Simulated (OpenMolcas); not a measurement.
# [CoH6O3F3]− (mer-[CoF3(H2O)3]-): a chain of runs

We compute a series of 12 runs (ROHF/ANO-R0, CASSCF(7,5)/ANO-R1, CASPT2(7,5)/ANO-R1, SC-NEVPT2(7,5)/ANO-R1, MC-PDFT[ftPBE](7,5)/ANO-R1, CASPT2[IPEA 0.5](7,5)/ANO-R1) of CoF3H6O3. 

Program for the calculation: OpenMolcas 26.06.

### Step 1. The system as given

[CoH6O3F3]− has 13 atoms, charge -1, and is taken as a quartet. SMILES: `[OH2]->[Co-](<-[OH2])(<-[OH2])([F])([F])[F]`. The shape comes from GFN2-xTB, which is rough for such elements, and wasn't checked as a minimum. This is one conformer, not always the lowest.

Bond lengths: Co1–F2 1.977 Å, Co1–F3 1.990 Å, Co1–F4 2.002 Å, Co1–O8 2.289 Å, O5–H6 0.964 Å, O5–H7 0.965 Å, O8–H9 0.965 Å, O8–H10 0.966 Å, O11–H12 0.965 Å, O11–H13 0.965 Å. Some angles: F2–Co1–F3 159.6°, F2–Co1–F4 99.3°, F2–Co1–O8 86.2°, F3–Co1–F4 100.7°, F3–Co1–O8 98.3°, F4–Co1–O8 88.4°, Co1–O8–H9 106.3°, Co1–O8–H10 102.5°, H9–O8–H10 106.9°, H6–O5–H7 107.4°.

### Step 2. The energy at ROHF/ANO-R0 (sfX2C) (run 1)

step1.input reads:

```
>>> EXPORT MOLCAS_PRINT=2
&GATEWAY
Coord
13
angstrom
Co       0.328930       0.079540      -0.078780
F        0.197640       0.240760       1.887560
F       -0.222840      -0.223020      -1.966360
F        2.321280       0.099350      -0.273300
O       -2.021590       0.122980       0.066960
H       -2.308930      -0.633750       0.589850
H       -2.231210      -0.068080      -0.855560
O        0.367280       2.367950      -0.109650
H        1.258750       2.620950      -0.379010
H        0.282930       2.591120       0.826840
O        0.341480      -2.218300       0.130930
H        0.951980      -2.431570       0.847520
H        0.734300      -2.547930      -0.687020
Basis = ANO-R0
Group = NoSym
&SEWARD
&SCF
UHF
Charge = -1
Spin = 4
PrOrbitals = 1 1
&RASSCF
FileOrb = $Project.UnaOrb
Spin = 4
Nactel = 3 0 0
Inactive = 41
Ras2 = 3
OutOrbitals = Canonical
OrbListing = Few
```

Started as:

```console
$ export MOLCAS_MEM=1860
$ pymolcas step1.input > step1.log
```

The program printed (excerpt; [...] marks lines left out):

```text
--- Start Module: gateway ---
[...]
--- Stop Module: gateway /rc=_RC_ALL_IS_WELL_ ---
[...]
      Basis functions           51
[...]
--- Start Module: scf ---
[...]
       Convergence after  92 Iterations
[...]
::    Total SCF energy                              -1917.2307596178
[...]
      Total spin, S                                     1.5066161763
[...]
--- Stop Module: scf /rc=_RC_ALL_IS_WELL_ ---
[...]
--- Start Module: rasscf ---
[...]
      Number of active orbitals                  3
[...]
      Spin quantum number                      1.5
[...]
      Active orbitals                            3
[...]
      Number of CSFs                             1
[...]
      Number of root(s) required                 1
[...]
      Convergence after 43 iterations
[...]
      printout of CI-coefficients larger than  0.05 for root  1
      energy=   -1917.228885
      conf/sym  111     Coeff  Weight
             1  uuu   1.00000 1.00000
      Natural orbitals and occupation numbers for root  1
      sym 1:   1.000000   1.000000   1.000000
      ************************************************************************************************************************
      *                                                    Final results                                                     *
[...]
::    RASSCF root number  1 Total energy:  -1917.22888538
[...]
      Total electronic charge=   85.000000
      Total            charge=   -1.000000
[...]
      Dipole Moment (debye):
      Origin of the operator (angstrom)=    0.2394    0.0635   -0.0563
                   X= -1.7808E+00               Y= -1.2517E+00               Z=  5.0114E-01           Total=  2.2337E+00
      Center of Charge (angstrom)
[...]
--- Stop Module: rasscf /rc=_RC_ALL_IS_WELL_ ---
[...]
```

Wall time 15 s (1 thread of Arm Neoverse V2, shared host); peak memory 0.42 GiB.

### Step 3. The vertical excitations at CASSCF(7,5)/ANO-R1 (sfX2C, RICD fitting, 10 states averaged) (run 2)

step2.inp reads:

```
* CoF3H6O3 CASSCF

&gateway
 coord
 13
 angstrom
 Co       0.328930       0.079540      -0.078780
 F        0.197640       0.240760       1.887560
 F       -0.222840      -0.223020      -1.966360
 F        2.321280       0.099350      -0.273300
 O       -2.021590       0.122980       0.066960
 H       -2.308930      -0.633750       0.589850
 H       -2.231210      -0.068080      -0.855560
 O        0.367280       2.367950      -0.109650
 H        1.258750       2.620950      -0.379010
 H        0.282930       2.591120       0.826840
 O        0.341480      -2.218300       0.130930
 H        0.951980      -2.431570       0.847520
 H        0.734300      -2.547930      -0.687020
 basis = ANO-R0
 group = NoSym

&seward

&rasscf
 fileorb = $CurrDir/step1.RasOrb
 alter = 2
 1 27 40
 1 28 41
 spin = 4
 nactel = 7 0 0
 inactive = 39
 ras2 = 5
 ciroot = 10 10 1
 orblisting = Nothing
>>> COPY $Project.RunFile RUNFIL1
>>> COPY $Project.RasOrb INPORB

&gateway
 coord
 13
 angstrom
 Co       0.328930       0.079540      -0.078780
 F        0.197640       0.240760       1.887560
 F       -0.222840      -0.223020      -1.966360
 F        2.321280       0.099350      -0.273300
 O       -2.021590       0.122980       0.066960
 H       -2.308930      -0.633750       0.589850
 H       -2.231210      -0.068080      -0.855560
 O        0.367280       2.367950      -0.109650
 H        1.258750       2.620950      -0.379010
 H        0.282930       2.591120       0.826840
 O        0.341480      -2.218300       0.130930
 H        0.951980      -2.431570       0.847520
 H        0.734300      -2.547930      -0.687020
 basis = ANO-R1
 group = NoSym
 ricd

&seward
>>> COPY $Project.RunFile RUNFIL2

&expbas

&rasscf
 fileorb = $Project.ExpOrb
 spin = 4
 nactel = 7 0 0
 inactive = 39
 ras2 = 5
 ciroot = 10 10 1
 orblisting = Few
 orbappear = Compact
```

Started as:

```console
$ export MOLCAS_MEM=1860
$ pymolcas step2.inp > step2.log
```

The program printed:

```text
--- Start Module: gateway ---

                                              &GATEWAY

                       available to each process: 1.9 GB of memory, 1 thread

++    Symmetry information:
      ---------------------

                    Character Table for C1

                             E
                    a        1  x, y, xy, Rz, z, xz, Ry, yz, Rx, I
--

++    Basis set information:
      ----------------------

      Basis set label: CO.ANO-R...4S2P1D.

      Electronic valence basis set:
      ------------------
      Associated Effective Charge  27.000000 au
      Associated Actual Charge     27.000000 au
      Nuclear Model: Finite nucleus - Gaussian distribution
        Gaussian exponent, Xi/bohr**(-2):  2.87167E+08

      Shell  nPrim  nBasis  Cartesian Spherical Contaminant
         s      20       4        X
         p      12       2        X
         d       9       1                 X

      Basis set label: F.ANO-R...2S1P.

      Electronic valence basis set:
      ------------------
      Associated Effective Charge   9.000000 au
      Associated Actual Charge      9.000000 au
      Nuclear Model: Finite nucleus - Gaussian distribution
        Gaussian exponent, Xi/bohr**(-2):  5.35469E+08

      Shell  nPrim  nBasis  Cartesian Spherical Contaminant
         s      13       2        X
         p       8       1        X

      Basis set label: O.ANO-R...2S1P.

      Electronic valence basis set:
      ------------------
      Associated Effective Charge   8.000000 au
      Associated Actual Charge      8.000000 au
      Nuclear Model: Finite nucleus - Gaussian distribution
        Gaussian exponent, Xi/bohr**(-2):  5.86314E+08

      Shell  nPrim  nBasis  Cartesian Spherical Contaminant
         s      13       2        X
         p       8       1        X

      Basis set label: H.ANO-R...1S.

      Electronic valence basis set:
      ------------------
      Associated Effective Charge   1.000000 au
      Associated Actual Charge      1.000000 au
      Nuclear Model: Finite nucleus - Gaussian distribution
        Gaussian exponent, Xi/bohr**(-2):  2.12482E+09

      Shell  nPrim  nBasis  Cartesian Spherical Contaminant
         s       7       1        X

      Basis set label: O.ANO-R...2S1P.

      Electronic valence basis set:
      ------------------
      Associated Effective Charge   8.000000 au
      Associated Actual Charge      8.000000 au
      Nuclear Model: Finite nucleus - Gaussian distribution
        Gaussian exponent, Xi/bohr**(-2):  5.86314E+08

      Shell  nPrim  nBasis  Cartesian Spherical Contaminant
         s      13       2        X
         p       8       1        X

      Basis set label: H.ANO-R...1S.

      Electronic valence basis set:
      ------------------
      Associated Effective Charge   1.000000 au
      Associated Actual Charge      1.000000 au
      Nuclear Model: Finite nucleus - Gaussian distribution
        Gaussian exponent, Xi/bohr**(-2):  2.12482E+09

      Shell  nPrim  nBasis  Cartesian Spherical Contaminant
         s       7       1        X

      Basis set label: O.ANO-R...2S1P.

      Electronic valence basis set:
      ------------------
      Associated Effective Charge   8.000000 au
      Associated Actual Charge      8.000000 au
      Nuclear Model: Finite nucleus - Gaussian distribution
        Gaussian exponent, Xi/bohr**(-2):  5.86314E+08

      Shell  nPrim  nBasis  Cartesian Spherical Contaminant
         s      13       2        X
         p       8       1        X

      Basis set label: H.ANO-R...1S.

      Electronic valence basis set:
      ------------------
      Associated Effective Charge   1.000000 au
      Associated Actual Charge      1.000000 au
      Nuclear Model: Finite nucleus - Gaussian distribution
        Gaussian exponent, Xi/bohr**(-2):  2.12482E+09

      Shell  nPrim  nBasis  Cartesian Spherical Contaminant
         s       7       1        X
--

++    Molecular structure info:
      -------------------------

                    ************************************************
                    **** Cartesian Coordinates / bohr, angstrom ****
                    ************************************************

     Center  Label                x              y              z                     x              y              z
        1      CO1              0.621588       0.150309      -0.148873              0.328930       0.079540      -0.078780
        2      F2               0.373485       0.454970       3.566971              0.197640       0.240760       1.887560
        3      F3              -0.421107      -0.421447      -3.715882             -0.222840      -0.223020      -1.966360
[... 9 lines of this table left out ...]
       13      H13              1.387626      -4.814890      -1.298280              0.734300      -2.547930      -0.687020

                    ***************************************
                    *    InterNuclear Distances / bohr    *
                    ***************************************

               1 CO1           2 F2            3 F3            4 F4            5 O5            6 H6
    1 CO1      0.000000
    2 F2       3.736559        0.000000
    3 F3       3.760009        7.378308        0.000000
    4 F4       3.783083        5.731561        5.807003        0.000000
[... 8 lines of this table left out ...]
   13 H13      5.153751        7.243658        5.330915        5.884839        7.391022        7.209678

[... 106 lines left out ...]
      Nuclear repulsion energy =  619.16873390
[... 90 lines left out ...]
      Note: transformation to natural orbitals
[... 11 lines left out ...]
      printout of CI-coefficients larger than  0.05 for root  2
[... 9 lines left out ...]
      energy=   -1917.220829
[... 11 lines left out ...]
      conf/sym  11111     Coeff  Weight
[... 15 lines left out ...]
      printout of CI-coefficients larger than  0.05 for root  6
[... 9 lines left out ...]
      energy=   -1917.160356
[... 10 lines left out ...]
      conf/sym  11111     Coeff  Weight
[... 15 lines left out ...]
      printout of CI-coefficients larger than  0.05 for root 10
[... 11 lines left out ...]
      Natural orbitals and occupation numbers for root  2
[... 11 lines left out ...]
      Natural orbitals and occupation numbers for root  6
[... 11 lines left out ...]
      Natural orbitals and occupation numbers for root 10
[... 20 lines left out ...]
      Final state energy(ies):
[... 5 lines left out ...]
::    RASSCF root number  4 Total energy:  -1917.20657011
[... 3 lines left out ...]
::    RASSCF root number  8 Total energy:  -1917.13892464
[... 36 lines left out ...]
      Dipole Moment (debye):
[... 250 lines left out ...]
      Dipole Moment (debye):
[... 248 lines left out ...]
      Dipole Moment (debye):
[... 251 lines left out ...]
      Dipole Moment (debye):
[... 249 lines left out ...]
      Dipole Moment (debye):
[... 218 lines left out ...]
      Natural orbitals for root   2 are written to the RASORB.2 file
[... 3 lines left out ...]
      Natural orbitals for root   6 are written to the RASORB.6 file
[... 3 lines left out ...]
      Natural orbitals for root  10 are written to the RASORB.10 file
[... 3 lines left out ...]
      Spin density orbitals for root   4 are written to the SPDORB.4 file
[... 3 lines left out ...]
      Spin density orbitals for root   8 are written to the SPDORB.8 file
[... 338 lines left out ...]
      weights                                0.100 0.100 0.100 0.100 0.100 0.100 0.100 0.100 0.100 0.100
[... 49 lines left out ...]
      printout of CI-coefficients larger than  0.05 for root  1
[... 9 lines left out ...]
      energy=   -1919.035040
[... 11 lines left out ...]
      conf/sym  11111     Coeff  Weight
[... 15 lines left out ...]
      printout of CI-coefficients larger than  0.05 for root  5
[... 9 lines left out ...]
      energy=   -1919.011307
[... 9 lines left out ...]
      conf/sym  11111     Coeff  Weight
[... 18 lines left out ...]
      printout of CI-coefficients larger than  0.05 for root  9
[... 9 lines left out ...]
      energy=   -1918.915099
[... 13 lines left out ...]
      Natural orbitals and occupation numbers for root  3
[... 11 lines left out ...]
      Natural orbitals and occupation numbers for root  7
[... 12 lines left out ...]
      *                                                    Final results                                                     *
[... 19 lines left out ...]
::    RASSCF root number  1 Total energy:  -1919.04113881
[... 3 lines left out ...]
::    RASSCF root number  5 Total energy:  -1919.01511745
[... 3 lines left out ...]
::    RASSCF root number  9 Total energy:  -1918.93553994
[... 303 lines left out ...]
      Von Neumann Entropy (Root   2) =  1.67178
[... 380 lines left out ...]
      Von Neumann Entropy (Root   4) =  1.51869
[... 379 lines left out ...]
      Von Neumann Entropy (Root   6) =  1.55417
[... 379 lines left out ...]
      Von Neumann Entropy (Root   8) =  1.66417
[... 380 lines left out ...]
      Von Neumann Entropy (Root  10) =  1.56895
[... 51 lines left out ...]
      N-E      0.2734

      Total electronic charge=   85.000000

      Total            charge=   -1.000000
--

      Expectation values of various properties for root number: 10
      -----------------------------------------------------------

++    Molecular properties:
      ---------------------

      Charge (e):
                      =   -1.0000
      Dipole Moment (debye):
      Origin of the operator (angstrom)=    0.2394    0.0635   -0.0563
                   X= -3.1635E+00               Y= -1.4028E+00               Z=  8.4921E-01           Total=  3.5632E+00
      Center of Charge (angstrom)
                     X=    0.89800907               Y=    0.35558823               Z=   -0.23313902
      Quadrupole Moment (debye*angstrom):
      Origin of the operator (angstrom)=    0.2394    0.0635   -0.0563
                  XX= -5.8435E+01              XY=  2.6968E+00              XZ=  1.9660E-01              YY= -3.6690E+01
                  YZ= -7.5345E-01              ZZ= -6.9839E+01
      In traceless form (debye*angstrom)
                  XX= -5.1705E+00              XY=  4.0451E+00              XZ=  2.9491E-01              YY=  2.7447E+01
                  YZ= -1.1302E+00              ZZ= -2.2276E+01
--

      Mulliken spin population analysis for root number: 10
      ---------------------------------------------------

++    Molecular charges:
      ------------------

      Mulliken spin population per centre and basis function type
      ---------------------------------------------------

                CO1     F2      F3      F4      O5      H6      H7      O8      H9      H10     O11     H12
      1s      -0.0000  0.0000  0.0000  0.0000  0.0000 -0.0001 -0.0000  0.0000 -0.0006 -0.0005  0.0000 -0.0007
      2s      -0.0000  0.0002  0.0002  0.0003  0.0001  0.0000 -0.0000  0.0008 -0.0001 -0.0001  0.0008 -0.0001
      2px      0.0000  0.0004  0.0005  0.0040  0.0008  0.0000  0.0000  0.0002 -0.0000 -0.0000  0.0004  0.0000
[... 28 lines of this table left out ...]
      Total    2.9686  0.0069  0.0064  0.0081  0.0010 -0.0000 -0.0000  0.0058 -0.0006 -0.0005  0.0056 -0.0007

                H13
      1s      -0.0006
      2s      -0.0001
      2px      0.0000
      2pz     -0.0000
      2py      0.0001
      3s       0.0000
      3px      0.0000
      3pz      0.0000
      3py      0.0000
      4s       0.0000
      3d2+     0.0000
      3d1+     0.0000
      3d0      0.0000
      3d1-     0.0000
      3d2-     0.0000
      4px      0.0000
      4pz      0.0000
      4py      0.0000
      5s       0.0000
      4d2+     0.0000
      4d1+     0.0000
      4d0      0.0000
      4d1-     0.0000
      4d2-     0.0000
      4f3+     0.0000
      4f2+     0.0000
      4f1+     0.0000
      4f0      0.0000
      4f1-     0.0000
      4f2-     0.0000
      4f3-     0.0000
      Total   -0.0006

      Total electronic spin=    3.000000
--

      LoProp population analysis for root number: 10
      -----------------------------------------------

++    LoProp analysis:
      ----------------

++    Static properties:
      ------------------

      LoProp Charges per center

                   CO1      F2       F3       F4       O5       H6       H7       O8       H9       H10
      Nuclear     27.0000   9.0000   9.0000   9.0000   8.0000   1.0000   1.0000   8.0000   1.0000   1.0000
      Electronic -25.5030  -9.8441  -9.8336  -9.8569  -8.8359  -0.5863  -0.5847  -8.8265  -0.5756  -0.5794

      Total        1.4970  -0.8441  -0.8336  -0.8569  -0.8359   0.4137   0.4153  -0.8265   0.4244   0.4206

                   O11      H12      H13
      Nuclear      8.0000   1.0000   1.0000
      Electronic  -8.8228  -0.5754  -0.5756

      Total       -0.8228   0.4246   0.4244
--

      Natural Bond Order analysis for root number: 10

++    Natural Bond Order analysis
      ---------------------------
      Based on LoProp computed density
      -------------------------------------------------------------------------------------
      Atom A       Atom B       Bond Order
      -------------------------------------------------------------------------------------
      NBO located      0.976 non-bonded electrons on atom CO1
      NBO located      0.995 non-bonded electrons on atom CO1
      NBO located      0.996 non-bonded electrons on atom CO1
      NBO located      0.999 non-bonded electrons on atom CO1
      NBO located      0.997 non-bonded electrons on atom CO1
      NBO located      1.000 non-bonded electrons on atom CO1
      NBO located      1.000 non-bonded electrons on atom CO1
      NBO located      1.000 non-bonded electrons on atom CO1
      NBO located      1.000 non-bonded electrons on atom CO1
      NBO located      1.000 non-bonded electrons on atom CO1
      NBO located      0.951 non-bonded electrons on atom F2
      NBO located      1.000 non-bonded electrons on atom F2
      NBO located      0.949 non-bonded electrons on atom F3
      NBO located      1.000 non-bonded electrons on atom F3
      NBO located      0.952 non-bonded electrons on atom F4
      NBO located      1.000 non-bonded electrons on atom F4
      NBO located      0.999 non-bonded electrons on atom O5
      NBO located      0.999 non-bonded electrons on atom O8
      NBO located      0.999 non-bonded electrons on atom O11
      The remaining   26.086 electrons are to be considered as diffuse
--

--

      Average orbitals are written to the RASORB file
      Natural orbitals for root   1 are written to the RASORB.1 file
      Natural orbitals for root   2 are written to the RASORB.2 file
      Natural orbitals for root   3 are written to the RASORB.3 file
      Natural orbitals for root   4 are written to the RASORB.4 file
      Natural orbitals for root   5 are written to the RASORB.5 file
      Natural orbitals for root   6 are written to the RASORB.6 file
      Natural orbitals for root   7 are written to the RASORB.7 file
      Natural orbitals for root   8 are written to the RASORB.8 file
      Natural orbitals for root   9 are written to the RASORB.9 file
      Natural orbitals for root  10 are written to the RASORB.10 file
      Spin density orbitals for root   1 are written to the SPDORB.1 file
      Spin density orbitals for root   2 are written to the SPDORB.2 file
      Spin density orbitals for root   3 are written to the SPDORB.3 file
      Spin density orbitals for root   4 are written to the SPDORB.4 file
      Spin density orbitals for root   5 are written to the SPDORB.5 file
      Spin density orbitals for root   6 are written to the SPDORB.6 file
      Spin density orbitals for root   7 are written to the SPDORB.7 file
      Spin density orbitals for root   8 are written to the SPDORB.8 file
      Spin density orbitals for root   9 are written to the SPDORB.9 file
      Spin density orbitals for root  10 are written to the SPDORB.10 file

--- Stop Module: rasscf /rc=_RC_ALL_IS_WELL_ ---
           step2.rasscf.molden.7 step2.rasscf.molden.8 step2.rasscf.molden.9 step2.rasscf.molden.10 step2.LoProp.molden step2.RasOrb step2.RasOrb.1 step2.RasOrb.2 step2.RasOrb.3
           step2.RasOrb.4 step2.RasOrb.5 step2.RasOrb.6 step2.RasOrb.7 step2.RasOrb.8 step2.RasOrb.9 step2.RasOrb.10 step2.rasscf.h5 step2.SpdOrb.1 step2.SpdOrb.2 step2.SpdOrb.3
           step2.SpdOrb.4 step2.SpdOrb.5 step2.SpdOrb.6 step2.SpdOrb.7 step2.SpdOrb.8 step2.SpdOrb.9 step2.SpdOrb.10 xmldump
--- Module rasscf spent 22 seconds ---

.##################.
.# Happy landing! #.
.##################.

    Timing: Wall=46.31 User=44.20 System=2.09
```

Run time: 47 s. Hardware: 1 thread of Arm Neoverse V2, shared host; peak memory 0.41 GiB.

The roots found:

```csv
excited state,energy (eV)
1,0.166
2,0.258
3,0.631
4,0.708
5,0.812
6,1.374
7,2.494
8,2.873
9,3.430
```

Runs 3 to 10 aren't shown in full; the table further down has their settings and results.

(Continued in part 2 of 3.)
